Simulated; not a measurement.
Debugging a ladder of methods at one geometry of H3NOSn, SMILES [NH2][Sn][OH] (Python API).

`methods.py`
```python
"""H3NOSn at several levels of theory."""

from pathlib import Path

import dft as az
import numpy as np

BASIS_SET = "def2-SVP"

GEOMETRY = """
N    -0.98750   -0.23060   -0.90530
Sn    0.28150   -1.28900    0.21730
O     1.56470   -0.06590    1.05100
H    -0.38910    0.36610   -1.60630
H    -1.47150    0.50490   -0.29250
H     1.04400    0.65040    1.48970
"""

molecule = az.Crystal.molecule()
for line in GEOMETRY.strip().splitlines():
    symbol, *xyz = line.split()
    molecule = molecule.atom(symbol, [float(v) for v in xyz])

calculation = molecule.calculation().basis(gaussian=BASIS_SET)

print("functional    E (Ha)        dipole (D)   HOMO (eV)  LUMO (eV)")
for name in ["r2scan", "pbe", "lda", "blyp"]:
    report = calculation.functional(name).forces().orbitals().run(cores=2, threads=1, runs_dir="runs").report
    lines = Path(report["orbitals_path"]).read_text().splitlines()
    field_of = lambda key: [line.split("=")[1].strip() for line in lines if line.startswith(key)]
    orbitals = [(27.211386 * float(e), s, float(n)) for e, s, n in zip(field_of("Ene="), field_of("Spin="), field_of("Occup="))]
    homo = max(e for e, _, n in orbitals if n > 0.5)
    lumo = min(e for e, _, n in orbitals if n < 0.5)
    dipole = 4.803205 * np.linalg.norm(report["charge_distribution"]["dipole_moment_e_ang"])
    print(f"{name:10s} {report['free_energy_ev'] / 27.211386246:14.6f} {dipole:9.3f} {homo:11.3f} {lumo:10.3f}")
```

```console
$ python methods.py
functional    E (Ha)        dipole (D)   HOMO (eV)  LUMO (eV)
Traceback (most recent call last):
  File "methods.py", line 28, in <module>
    report = calculation.functional(name).forces().orbitals().run(cores=2, threads=1, runs_dir="runs").report
             ~~~~~~~~~~~~~~~~~~~~~~~~~~~~~~~~~~~~~~~~~~~~~~~~~~~~^^^^^^^^^^^^^^^^^^^^^^^^^^^^^^^^^^^^^
TypeError: Calculation.run() got an unexpected keyword argument 'cores'
$ echo $?
1
```

Why does it end like this?

The fault: run() has no such keyword. Mended:

```diff
--- before
+++ after
@@ -27,3 +27,3 @@
 for name in ["r2scan", "pbe", "lda", "blyp"]:
-    report = calculation.functional(name).forces().orbitals().run(cores=2, threads=1, runs_dir="runs").report
+    report = calculation.functional(name).forces().orbitals().run(threads=1, runs_dir="runs").report
     lines = Path(report["orbitals_path"]).read_text().splitlines()
```

The mended script runs so:

```console
$ python methods.py
functional    E (Ha)        dipole (D)   HOMO (eV)  LUMO (eV)
r2scan        -345.978887     2.009      -5.676     -2.762
pbe           -345.824597     1.984      -5.387     -2.825
lda           -344.634232     2.146      -5.559     -3.044
blyp          -345.890705     1.897      -5.252     -2.741
```

What to keep in mind:
- Total energies depend on the basis set; only differences at equal settings carry meaning.
- The geometry is a force-field or estimated start, not a minimum of this method, and the basis set is short of its limit. A lower total doesn't mark the better method: functionals have no common bound, and MP2 and coupled cluster aren't variational.
- def2 sets replace the cores of elements past krypton by effective core potentials.
- Levels such as HOMO and LUMO are orbital energies: with these approximate functionals they aren't the ionisation energy and electron affinity, and their gap isn't the fundamental gap.
- Run time: 4.4 s on 1 thread of Intel(R) Xeon(R) Processor @ 2.30GHz, on a shared host, peak memory 0.23 GiB.
